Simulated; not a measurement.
# GeN: properties of a relaxed candidate, part 2 of 3

This session takes a relaxed cell of GeN and sets out to see whether it has a gap, which orbitals make up the states near it and how charge is shared, tighten the relaxation, compute its phonons and get its elastic tensor.

DFT PBE, scalar-relativistic, plane waves, PAW. The steps go on from the part before.

## Step 3: A stricter relaxation, on the response runs' mesh and smearing

input.yaml

```yaml
crystal:
  lattice:
    - [-1.5475668, 3.8289124, 2.5704006]
    - [1.5475668, -3.8289124, 2.5704006]
    - [1.5475668, 3.8289124, -2.5704006]
  atoms:
    - { symbol: Ge, position: [0.270784, 0.606138, 0.664646] }
    - { symbol: Ge, position: [0.941492, 0.606138, 0.335354] }
    - { symbol: "N", position: [0.01115, 0.2625785, 0.7485715] }
    - { symbol: "N", position: [0.514007, 0.2625785, 0.2514285] }
basis:
  ecutwfc: 420
kpoints:
  mp_grid: { grid: [10, 10, 10] }
hamiltonian:
  xc: pbe
scf:
  occupations: { method: fixed }
output:
  forces: true
  stress: true
  eigenvalues: true
relax:
  adjacent_minimum: "off"
  f_tol: 0.001
  max_steps: 60
  cell: { stress_tol: 0.01 }
```

Started as:

```bash
$ dft run input.yaml --threads 1 --pin off --max-ram 3072MiB --backend cpu --events-out ev --progress --plain --runs-dir out
```

Log:

```text
Warning: RAYON_NUM_THREADS=1 ignored (pool sized by the plan → 1); use --threads N
Engine: dft, aarch64-unknown-linux-gnu
Pseudopotentials: kind: paw
Pseudopotential: Ge, paw, valence charge 14, recommended cutoff 420 eV (normal), Ge.paw
Pseudopotential: N, paw, valence charge 5, recommended cutoff 420 eV (normal), N.paw
Functional definition: PBE
  parameter kappa = 0.804
  parameter beta = 0.06672455060314922
  exchange = pbe_x(kappa = kappa, mu = beta*pi^2/3)
  correlation = pbe_c(beta = beta)
Crystal: 4 atoms, lattice volume = 60.924 Å³
Basis set: ecut = 420 eV, 1189 PW (Γ), exchange–correlation on 72×72×72 points (8 copies of the dense FFT grid, shifted against one another)
Bands: 23, of which v1, the nominal top of the filled ones, is band 19 counted from 1 (18 counted from 0)
Symmetry: 4 space group operations
Space group: Imm2 (ITA 44), of the structure as read, at distance tolerance 3.9e-5 Å
k-points: 171 of 1000 (time reversal used)
Non-local potential: Ge, projectors of the file, l = 0: 2, l = 1: 2, l = 2: 3, l = 3: 1
Non-local potential: N, projectors of the file, l = 0: 2, l = 1: 2, l = 2: 1
PAW form: soft (Blöchl's): semilocal exchange-correlation on the pseudo side does not see the compensation charge
PAW one-centre angular grid: Ge, 590 points (default); XC on 64 Gauss nodes
PAW one-centre angular grid: N, 110 points (default); XC on 64 Gauss nodes
Initial density: superposition of atomic densities (neutral atoms: chi_scale 0, normalization atom), corrected by the library's trained network
Initial wavefunctions: pseudopotential atomic-orbital guess
Functional: x = pbe(κ = 0.804, μ = 0.2195149727645171), c = pbe(β = 0.06672455060314922)
SCF iter   1: F=—  HF=-9357.653751 eV  |F-HF|=—  |Δ(HF+E_count)|=         —  Δρ=4.95e-3  dr2=9.95e-3  ethr=1.77e-3  ⟨swp⟩=5.0  Hψ=15358  notcnv=0  defer=340
preconditioner: auto → none  [insulator: Δε(μ)=0.682 eV  Ē_g=20.996 eV  n_scr=16 (ndim 8)  ℏωp=29.3 eV  f_vac=0.145  ε∞_Penn≈3.0]
SCF iter   2: F=—  HF=-9357.651255 eV  |F-HF|=—  |Δ(HF+E_count)|=   2.50e-3  Δρ=2.52e-3  dr2=2.39e-3  ethr=2.62e-5  ⟨swp⟩=2.8  Hψ=8501  notcnv=0  defer=342
SCF iter   3: F=—  HF=-9357.650957 eV  |F-HF|=—  |Δ(HF+E_count)|=   2.98e-4  Δρ=1.13e-3  dr2=3.69e-4  ethr=6.29e-6  ⟨swp⟩=2.0  Hψ=5629  notcnv=0  defer=342
SCF iter   4: F=—  HF=-9357.651051 eV  |F-HF|=—  |Δ(HF+E_count)|=   9.40e-5  Δρ=3.96e-4  dr2=4.14e-5  ethr=9.71e-7  ⟨swp⟩=3.0  Hψ=7505  notcnv=0  defer=342
SCF iter   5: F=—  HF=-9357.651072 eV  |F-HF|=—  |Δ(HF+E_count)|=   2.13e-5  Δρ=1.02e-4  dr2=2.91e-6  ethr=1.09e-7  ⟨swp⟩=2.0  Hψ=7161  notcnv=0  defer=1
SCF iter   6: F=-9357.651075 eV  HF=-9357.651075 eV  |F-HF|=1.64e-7  |Δ(HF+E_count)|=   3.22e-6  Δρ=1.46e-5  dr2=7.66e-8  ethr=2.63e-10  ⟨swp⟩=5.7  Hψ=20231  notcnv=0
SCF 1 converged in 6 iterations: F = -9357.651075 eV  dr2 = 7.66e-8
relax step   1: F+E_penalty+E_count = -9357.65107516 eV  Δ(F+E_penalty+E_count) = +0.000e0 eV  max|allowed force component| = 2.020e-3 eV/Å  Δτ_max = 0.0000 Å  P = +0.017 GPa  Ω = 60.924 Å³  (6 SCF iters, dr2 threshold 1.00e-7 eV, accepted)
Crystal: 4 atoms, lattice volume = 60.939 Å³
Initial density: handed on by an earlier stage of this run
Initial wavefunctions: those handed on with the density
iter 1 solved again at ethr=6.99e-9 eV; its pass at ethr=3.10e-3 eV (dr2=2.66e-6 eV) is discarded
SCF iter   1: F=—  HF=-9357.651040 eV  |F-HF|=—  |Δ(HF+E_count)|=         —  Δρ=1.09e-4  dr2=2.82e-6  ethr=6.99e-9  ⟨swp⟩=2.2  Hψ=17684  notcnv=0  defer=1
preconditioner: auto → none  [insulator: Δε(μ)=0.659 eV  Ē_g=21.002 eV  n_scr=16 (ndim 8)  ℏωp=29.3 eV  f_vac=0.148  ε∞_Penn≈2.9]
SCF iter   2: F=—  HF=-9357.651050 eV  |F-HF|=—  |Δ(HF+E_count)|=   1.02e-5  Δρ=5.30e-5  dr2=4.33e-7  ethr=6.99e-9  ⟨swp⟩=2.0  Hψ=4769  notcnv=0  defer=1
SCF iter   3: F=—  HF=-9357.651050 eV  |F-HF|=—  |Δ(HF+E_count)|=   5.94e-8  Δρ=1.04e-5  dr2=2.83e-8  ethr=1.14e-9  ⟨swp⟩=2.9  Hψ=6903  notcnv=0  defer=1
SCF iter   4: F=—  HF=-9357.651050 eV  |F-HF|=—  |Δ(HF+E_count)|=   1.14e-9  Δρ=3.43e-6  dr2=5.70e-9  ethr=7.46e-11  ⟨swp⟩=2.4  Hψ=6989  notcnv=0  defer=1
SCF iter   5: F=-9357.651050 eV  HF=-9357.651050 eV  |F-HF|=1.62e-10  |Δ(HF+E_count)|=  8.57e-10  Δρ=1.07e-6  dr2=4.41e-10  ethr=3.00e-12  ⟨swp⟩=5.0  Hψ=18841  notcnv=0
SCF 2 converged in 5 iterations: F = -9357.651050 eV  dr2 = 4.41e-10
relax step   2: F+E_penalty+E_count = -9357.65104981 eV  Δ(F+E_penalty+E_count) = +2.535e-5 eV  max|allowed force component| = 1.917e-3 eV/Å  Δτ_max = 0.0008 Å  P = +0.000 GPa  Ω = 60.939 Å³  energy of the carried Pulay correction = -3.050e-5 eV  (5 SCF iters, dr2 threshold 1.14e-9 eV, accepted)
Crystal: 4 atoms, lattice volume = 60.959 Å³
iter 1 solved again at ethr=3.51e-8 eV; its pass at ethr=3.10e-3 eV (dr2=1.33e-5 eV) is discarded
SCF iter   1: F=—  HF=-9357.651005 eV  |F-HF|=—  |Δ(HF+E_count)|=         —  Δρ=2.40e-4  dr2=1.43e-5  ethr=3.51e-8  ⟨swp⟩=2.2  Hψ=15320  notcnv=0  defer=6
preconditioner: auto → none  [insulator: Δε(μ)=0.652 eV  Ē_g=21.002 eV  n_scr=16 (ndim 8)  ℏωp=29.3 eV  f_vac=0.149  ε∞_Penn≈2.9]
SCF iter   2: F=—  HF=-9357.651014 eV  |F-HF|=—  |Δ(HF+E_count)|=   9.04e-6  Δρ=1.17e-4  dr2=2.08e-6  ethr=3.51e-8  ⟨swp⟩=2.0  Hψ=4757  notcnv=0
SCF iter   3: F=—  HF=-9357.651013 eV  |F-HF|=—  |Δ(HF+E_count)|=   1.21e-6  Δρ=2.17e-5  dr2=7.58e-8  ethr=5.47e-9  ⟨swp⟩=2.0  Hψ=5456  notcnv=0
SCF iter   4: F=—  HF=-9357.651013 eV  |F-HF|=—  |Δ(HF+E_count)|=   1.66e-8  Δρ=3.34e-6  dr2=2.83e-9  ethr=1.99e-10  ⟨swp⟩=3.0  Hψ=7170  notcnv=0
SCF iter   5: F=—  HF=-9357.651013 eV  |F-HF|=—  |Δ(HF+E_count)|=  3.64e-10  Δρ=1.42e-6  dr2=1.09e-9  ethr=1.00e-12  ⟨swp⟩=6.1  Hψ=18978  notcnv=0
SCF iter   6: F=-9357.651013 eV  HF=-9357.651013 eV  |F-HF|=3.82e-11  |Δ(HF+E_count)|=  2.27e-10  Δρ=5.03e-7  dr2=9.14e-11  ethr=1.00e-12  ⟨swp⟩=3.0  Hψ=15801  notcnv=0
SCF 3 converged in 6 iterations: F = -9357.651013 eV  dr2 = 9.14e-11
relax step   3: F+E_penalty+E_count = -9357.65101304 eV  Δ(F+E_penalty+E_count) = +3.678e-5 eV  max|allowed force component| = 1.263e-3 eV/Å  Δτ_max = 0.0018 Å  P = -0.017 GPa  Ω = 60.959 Å³  energy of the carried Pulay correction = -7.132e-5 eV  (6 SCF iters, dr2 threshold 2.30e-10 eV, accepted)
Crystal: 4 atoms, lattice volume = 60.956 Å³
iter 1 solved again at ethr=1.83e-9 eV; its pass at ethr=3.10e-3 eV (dr2=6.96e-7 eV) is discarded
SCF iter   1: F=—  HF=-9357.651009 eV  |F-HF|=—  |Δ(HF+E_count)|=         —  Δρ=5.15e-5  dr2=7.49e-7  ethr=1.83e-9  ⟨swp⟩=2.0  Hψ=17948  notcnv=0
preconditioner: auto → none  [insulator: Δε(μ)=0.653 eV  Ē_g=21.003 eV  n_scr=16 (ndim 8)  ℏωp=29.3 eV  f_vac=0.148  ε∞_Penn≈2.9]
SCF iter   2: F=—  HF=-9357.651019 eV  |F-HF|=—  |Δ(HF+E_count)|=   1.05e-5  Δρ=2.66e-5  dr2=2.01e-7  ethr=1.83e-9  ⟨swp⟩=2.0  Hψ=5394  notcnv=0
SCF iter   3: F=—  HF=-9357.651019 eV  |F-HF|=—  |Δ(HF+E_count)|=   2.18e-8  Δρ=1.29e-5  dr2=4.58e-8  ethr=5.29e-10  ⟨swp⟩=2.0  Hψ=5455  notcnv=0
SCF iter   4: F=-9357.651019 eV  HF=-9357.651019 eV  |F-HF|=4.62e-10  |Δ(HF+E_count)|=   3.73e-9  Δρ=2.43e-6  dr2=9.24e-10  ethr=4.00e-12  ⟨swp⟩=4.7  Hψ=20290  notcnv=0
SCF 4 converged in 4 iterations: F = -9357.651019 eV  dr2 = 9.24e-10
relax step   4: F+E_penalty+E_count = -9357.65101910 eV  Δ(F+E_penalty+E_count) = -6.067e-6 eV  max|allowed force component| = 2.345e-3 eV/Å  Δτ_max = 0.0002 Å  P = -0.006 GPa  Ω = 60.956 Å³  energy of the carried Pulay correction = -6.583e-5 eV  (4 SCF iters, dr2 threshold 1.52e-9 eV, accepted)
Crystal: 4 atoms, lattice volume = 60.954 Å³
iter 1 solved again at ethr=1.84e-10 eV; its pass at ethr=3.10e-3 eV (dr2=7.01e-8 eV) is discarded
SCF iter   1: F=—  HF=-9357.651012 eV  |F-HF|=—  |Δ(HF+E_count)|=         —  Δρ=1.63e-5  dr2=6.76e-8  ethr=1.84e-10  ⟨swp⟩=2.3  Hψ=18009  notcnv=0
preconditioner: auto → none  [insulator: Δε(μ)=0.653 eV  Ē_g=21.003 eV  n_scr=16 (ndim 8)  ℏωp=29.3 eV  f_vac=0.149  ε∞_Penn≈2.9]
SCF iter   2: F=—  HF=-9357.651023 eV  |F-HF|=—  |Δ(HF+E_count)|=   1.06e-5  Δρ=7.22e-6  dr2=1.16e-8  ethr=1.78e-10  ⟨swp⟩=2.5  Hψ=6135  notcnv=0
SCF iter   3: F=—  HF=-9357.651023 eV  |F-HF|=—  |Δ(HF+E_count)|=  1.11e-10  Δρ=3.43e-6  dr2=6.03e-9  ethr=3.05e-11  ⟨swp⟩=2.0  Hψ=5373  notcnv=0
SCF iter   4: F=-9357.651023 eV  HF=-9357.651023 eV  |F-HF|=1.09e-11  |Δ(HF+E_count)|=   1.26e-9  Δρ=6.88e-7  dr2=1.15e-10  ethr=1.00e-12  ⟨swp⟩=4.0  Hψ=19696  notcnv=0
SCF 5 converged in 4 iterations: F = -9357.651023 eV  dr2 = 1.15e-10
relax step   5: F+E_penalty+E_count = -9357.65102284 eV  Δ(F+E_penalty+E_count) = -3.738e-6 eV  max|allowed force component| = 2.760e-4 eV/Å  Δτ_max = 0.0001 Å  P = -0.001 GPa  Ω = 60.954 Å³  energy of the carried Pulay correction = -6.233e-5 eV  (4 SCF iters, dr2 threshold 3.44e-10 eV, accepted)
Initial wavefunctions: pseudopotential atomic-orbital guess (no wavefunctions were taken with the density)
iter 1 solved again at ethr=1.97e-7 eV; its pass at ethr=3.10e-3 eV (dr2=7.48e-5 eV) is discarded
SCF iter   1: F=—  HF=-9357.651077 eV  |F-HF|=—  |Δ(HF+E_count)|=         —  Δρ=2.76e-6  dr2=9.45e-10  ethr=1.97e-7  ⟨swp⟩=2.6  Hψ=24193  notcnv=0  defer=341
eigensolver tolerance schedule: the retry pair's looser diagonalisation over-reported the residual by 79099.01 of it (diagonalisation noise at an unbounded share of the residual, at the tolerance the schedule requests for it); recorded, not acted on — ethr = c·dr2/N_el stays at c = 1.0e-1
SCF iter   2: F=—  HF=-9357.651087 eV  |F-HF|=—  |Δ(HF+E_count)|=   1.04e-5  Δρ=1.95e-6  dr2=1.06e-9  ethr=2.49e-12  ⟨swp⟩=3.9  Hψ=10910  notcnv=0  defer=116
SCF iter   3: F=—  HF=-9357.651087 eV  |F-HF|=—  |Δ(HF+E_count)|=  4.91e-11  Δρ=1.12e-6  dr2=1.27e-10  ethr=2.49e-12  ⟨swp⟩=3.0  Hψ=7182  notcnv=0  defer=116
SCF iter   4: F=—  HF=-9357.651087 eV  |F-HF|=—  |Δ(HF+E_count)|=  4.40e-10  Δρ=3.32e-7  dr2=3.29e-11  ethr=1.00e-12  ⟨swp⟩=2.0  Hψ=7152  notcnv=0  defer=116
SCF iter   5: F=—  HF=-9357.651087 eV  |F-HF|=—  |Δ(HF+E_count)|=  2.55e-11  Δρ=1.71e-7  dr2=1.55e-11  ethr=1.00e-12  ⟨swp⟩=2.0  Hψ=5005  notcnv=0  defer=116
SCF iter   6: F=-9357.651087 eV  HF=-9357.651087 eV  |F-HF|=0.00e0  |Δ(HF+E_count)|=  5.46e-12  Δρ=4.32e-8  dr2=7.43e-13  ethr=1.00e-12  ⟨swp⟩=7.0  Hψ=20123  notcnv=0
SCF 6 converged in 6 iterations: F = -9357.651087 eV  dr2 = 7.43e-13
relax step   6: F+E_penalty+E_count = -9357.65108740 eV  Δ(F+E_penalty+E_count) = -6.455e-5 eV  max|allowed force component| = 2.792e-4 eV/Å  Δτ_max = 0.0000 Å  P = +0.000 GPa  Ω = 60.954 Å³  stress off target by 2.95e-2 GPa  SCF on the basis re-selected at this cell (its energy is not comparable with the rows above)  (6 SCF iters)
basis re-selected at this cell: Δ(F+E_penalty+E_count) = -6.455e-5 eV, ΔP = +0.001 GPa vs the last step (what re-selecting the basis moved, of the pressure what is left beyond the Pulay correction that the steps carried, after the strain that the cell walked since its last selection, with what the two solves' SCF thresholds leave and, on support functions, any second-order correction that the steps lacked; it is no measure of the basis error at this ecutwfc). This SCF's stress stands 2.95e-2 GPa from its target on what of the cell is left free (relax.cell.stress_tol is 1.00e-2 GPa) and its largest allowed force component is 2.79e-4 eV/Å (relax.f_tol is 1.00e-3 eV/Å): not within both, so this SCF does not close the relaxation
Crystal: 4 atoms, lattice volume = 60.962 Å³
iter 1 solved again at ethr=3.27e-9 eV; its pass at ethr=3.10e-3 eV (dr2=1.24e-6 eV) is discarded
SCF iter   1: F=—  HF=-9357.651060 eV  |F-HF|=—  |Δ(HF+E_count)|=         —  Δρ=7.54e-5  dr2=1.39e-6  ethr=3.27e-9  ⟨swp⟩=2.0  Hψ=17952  notcnv=0  defer=1
preconditioner: auto → none  [insulator: Δε(μ)=0.651 eV  Ē_g=21.003 eV  n_scr=16 (ndim 8)  ℏωp=29.3 eV  f_vac=0.149  ε∞_Penn≈2.9]
SCF iter   2: F=—  HF=-9357.651071 eV  |F-HF|=—  |Δ(HF+E_count)|=   1.04e-5  Δρ=3.65e-5  dr2=2.71e-7  ethr=3.27e-9  ⟨swp⟩=2.0  Hψ=5126  notcnv=0  defer=1
SCF iter   3: F=—  HF=-9357.651071 eV  |F-HF|=—  |Δ(HF+E_count)|=   2.57e-8  Δρ=1.72e-5  dr2=1.27e-7  ethr=7.12e-10  ⟨swp⟩=2.0  Hψ=5463  notcnv=0  defer=1
SCF iter   4: F=—  HF=-9357.651071 eV  |F-HF|=—  |Δ(HF+E_count)|=   2.56e-8  Δρ=3.66e-6  dr2=3.04e-9  ethr=3.33e-10  ⟨swp⟩=2.1  Hψ=5596  notcnv=0  defer=1
SCF iter   5: F=-9357.651071 eV  HF=-9357.651071 eV  |F-HF|=3.64e-12  |Δ(HF+E_count)|=  3.07e-10  Δρ=7.53e-7  dr2=1.28e-10  ethr=5.74e-12  ⟨swp⟩=6.0  Hψ=17917  notcnv=0
SCF 7 converged in 5 iterations: F = -9357.651071 eV  dr2 = 1.28e-10
relax step   7: F+E_penalty+E_count = -9357.65107066 eV  Δ(F+E_penalty+E_count) = +1.674e-5 eV  max|allowed force component| = 3.753e-4 eV/Å  Δτ_max = 0.0005 Å  P = +0.001 GPa  Ω = 60.962 Å³  energy of the carried Pulay correction = -1.873e-5 eV  (5 SCF iters, dr2 threshold 2.18e-9 eV, accepted)
iter 1 solved again at ethr=1.97e-7 eV; its pass at ethr=3.10e-3 eV (dr2=7.47e-5 eV) is discarded
SCF iter   1: F=—  HF=-9357.651077 eV  |F-HF|=—  |Δ(HF+E_count)|=         —  Δρ=1.99e-6  dr2=8.55e-10  ethr=1.97e-7  ⟨swp⟩=2.6  Hψ=24203  notcnv=0  defer=341
eigensolver tolerance schedule: the retry pair's looser diagonalisation over-reported the residual by 87354.60 of it (diagonalisation noise at an unbounded share of the residual, at the tolerance the schedule requests for it); recorded, not acted on — ethr = c·dr2/N_el stays at c = 1.0e-1
SCF iter   2: F=—  HF=-9357.651088 eV  |F-HF|=—  |Δ(HF+E_count)|=   1.06e-5  Δρ=1.62e-6  dr2=1.06e-9  ethr=2.25e-12  ⟨swp⟩=4.0  Hψ=10944  notcnv=0  defer=116
SCF iter   3: F=—  HF=-9357.651088 eV  |F-HF|=—  |Δ(HF+E_count)|=  3.31e-10  Δρ=8.35e-7  dr2=1.23e-10  ethr=2.25e-12  ⟨swp⟩=3.0  Hψ=7182  notcnv=0  defer=116
SCF iter   4: F=—  HF=-9357.651088 eV  |F-HF|=—  |Δ(HF+E_count)|=  1.35e-10  Δρ=3.31e-7  dr2=2.54e-11  ethr=1.00e-12  ⟨swp⟩=2.9  Hψ=7437  notcnv=0  defer=116
SCF iter   5: F=—  HF=-9357.651088 eV  |F-HF|=—  |Δ(HF+E_count)|=  4.37e-11  Δρ=1.58e-7  dr2=1.42e-11  ethr=1.00e-12  ⟨swp⟩=1.0  Hψ=3935  notcnv=0  defer=116
SCF iter   6: F=—  HF=-9357.651088 eV  |F-HF|=—  |Δ(HF+E_count)|=  7.28e-12  Δρ=7.42e-8  dr2=2.82e-12  ethr=1.00e-12  ⟨swp⟩=1.0  Hψ=3933  notcnv=0  defer=116
SCF iter   7: F=-9357.651088 eV  HF=-9357.651088 eV  |F-HF|=0.00e0  |Δ(HF+E_count)|=  3.64e-12  Δρ=3.03e-8  dr2=4.26e-13  ethr=1.00e-12  ⟨swp⟩=7.7  Hψ=18601  notcnv=0
SCF 8 converged in 7 iterations: F = -9357.651088 eV  dr2 = 4.26e-13
relax step   8: F+E_penalty+E_count = -9357.65108773 eV  Δ(F+E_penalty+E_count) = -1.707e-5 eV  max|allowed force component| = 3.804e-4 eV/Å  Δτ_max = 0.0000 Å  P = +0.002 GPa  Ω = 60.962 Å³  stress off target by 7.52e-3 GPa  SCF on the basis re-selected at this cell (its energy is not comparable with the rows above)  (7 SCF iters)
basis re-selected at this cell: Δ(F+E_penalty+E_count) = -1.707e-5 eV, ΔP = +0.000 GPa vs the last step (what re-selecting the basis moved, of the pressure what is left beyond the Pulay correction that the steps carried, after the strain that the cell walked since its last selection, with what the two solves' SCF thresholds leave and, on support functions, any second-order correction that the steps lacked; it is no measure of the basis error at this ecutwfc). This SCF's stress stands 7.52e-3 GPa from its target on what of the cell is left free (relax.cell.stress_tol is 1.00e-2 GPa) and its largest allowed force component is 3.80e-4 eV/Å (relax.f_tol is 1.00e-3 eV/Å): within both
SCF converged after 7 iterations
Free energy (F): -9357.651088 eV
Harris-Foulkes:  -9357.651088 eV  (|F-HF|=0.00e0)
Internal energy: -9357.651088 eV  (E = F + TS)
E sigma→0 (E₀):  -9357.651088 eV
Fermi energy:    8.041820 eV
--- Per-component energies (eV) ---
  E_band       = -327.676883
  E_kinetic    = 483.992327
  E_local      = -5734.844952  (includes V_loc(G=0)·N_el)
  E_nonlocal   = 935.110756
  E_hartree    = 2471.222706
  E_xc         = -269.728695
  E_vxc        = -280.163260  (∫ρ·V_xc dr)
  E_paw        = -4300.536846  (= ΣΔE_a)
  E_vpaw       = -674.217898  (= ΣTr[D̂ρ^β])
  E_aug_tail   = 0.000713  (compensation charges beyond the density's cutoff)
  E_ewald      = -2942.867098
  E_smearing   = -0.000000  (= −TS)
  E_closure    = -0.000000  (closes the sum)
  Σ components = -9357.651088   (vs F -9357.651088, Δ=0.00e0)
--- Forces (eV/Å), atoms counted from 1 ---
  atom   1  Ge     0.00000000     0.00038042     0.00017214
  atom   2  Ge     0.00000000    -0.00038042     0.00017214
  atom   3  N      0.00000000     0.00007249    -0.00017214
  atom   4  N      0.00000000    -0.00007249    -0.00017214
  max |Σ_I F_I| component: 7.21e-9 eV/Å
--- Stress (GPa, compression-positive) ---
       -0.002287       0.000000       0.000000
        0.000000       0.007516       0.000000
        0.000000       0.000000      -0.000188
  P = ⅓ Tr σ = 0.0017 GPa (0.017 kbar)
--- Band table (eV; the first three rows and the last of 171) ---
  k-point 0: bands = ["-17.1547", "-17.1181", "-17.0714", "-17.0646", "-17.0088", "-16.9827", "-16.9613", "-16.9533", "-16.9102", "-16.8877", "-9.5538", "-6.6933", "-1.4873", "1.8741", "3.6613", "3.9130", "4.2980", "5.2010", "6.7538", "10.8201", "10.9045", "12.2225", "13.7451"]
  k-point 1: bands = ["-17.1508", "-17.1097", "-17.0812", "-17.0574", "-17.0109", "-16.9842", "-16.9631", "-16.9497", "-16.9127", "-16.8859", "-9.4291", "-6.6388", "-1.4649", "1.8878", "3.1171", "3.8049", "4.3995", "4.8550", "6.6810", "11.2383", "11.4874", "12.1057", "13.1818"]
  k-point 2: bands = ["-17.1437", "-17.1099", "-17.0732", "-17.0513", "-17.0130", "-16.9866", "-16.9693", "-16.9414", "-16.9171", "-16.8814", "-9.0632", "-6.5064", "-1.4290", "1.6958", "2.0634", "3.4446", "4.0356", "5.0794", "6.5235", "10.8696", "12.3895", "12.5854", "13.5955"]
  k-point 170: bands = ["-17.1807", "-17.0865", "-17.0653", "-17.0523", "-17.0416", "-16.9997", "-16.9494", "-16.9259", "-16.9073", "-16.9040", "-9.1889", "-6.9072", "-2.9502", "1.8724", "3.4593", "4.4269", "5.3213", "6.8851", "8.0418", "8.6929", "10.2031", "13.3629", "14.3782"]
--- Relaxed structure (6 steps of the walk, 6 accepted, 2 SCFs on fresh bases) ---
  F+E_penalty+E_count = -9357.65108773 eV   max|allowed force component| = 3.804e-4 eV/Å   (the final SCF, on the basis selected at the relaxed cell)
  cell:  # Å, volume = 60.9619 Å³
    - [-1.5474963063923297, 3.8314408292043787, 2.570437386689166]
    - [1.5474963063923297, -3.8314408292043787, 2.570437386689166]
    - [1.5474963063923297, 3.8314408292043787, -2.570437386689166]
  atoms:
    - { symbol: Ge, position: [0.2705434696845649, 0.6059769297490298, 0.6645665399355349] }
    - { symbol: Ge, position: [0.9414103898134951, 0.60597692974903, 0.33543346006446506] }
    - { symbol: N, position: [0.011719712569524726, 0.2627395702509701, 0.7489801423185546] }
    - { symbol: N, position: [0.5137594279324156, 0.2627395702509701, 0.2510198576814454] }
```

It took 3.5 min on 1 thread of Arm Neoverse V1, shared host; peak memory 0.53 GiB.

Relaxation path:

```
step  E - E(step 1) (eV/cell)  largest force component (eV/Å)  pressure (GPa)  volume (Å³)
   1                   0.0000                          0.0020            0.02        60.92
   2                   0.0000                          0.0019            0.00        60.94
   3                   0.0001                          0.0013           -0.02        60.96
   4                   0.0001                          0.0023           -0.01        60.96
   5                   0.0001                          0.0003            0.00        60.95
   6                   0.0000                          0.0003            0.00        60.95
   7                   0.0000                          0.0004            0.00        60.96
   8                   0.0000                          0.0004            0.00        60.96
```

Step 1 is the start. Steps 6, 8 each repeat the geometry before them on a plane-wave basis chosen anew, so the energy can jump there without any move.

Lengths and angles in the start's conventional setting:

|  | before | after | change |
| --- | --- | --- | --- |
| a (Å) | 3.095 | 3.095 | 0.0 % |
| b (Å) | 7.658 | 7.663 | +0.1 % |
| c (Å) | 5.141 | 5.141 | 0.0 % |
| volume (Å³/atom) | 15.23 | 15.24 | +0.1 % |
| shortest distance (Å) | 1.866 | 1.866 | 0.0 % |
| space group (0.01 Å) | Imm2 | Imm2 | same |

Forces and stress were held to the start's 4 operations: a distortion of lower symmetry was not tested.

(Part 2 of 3 ends here.)
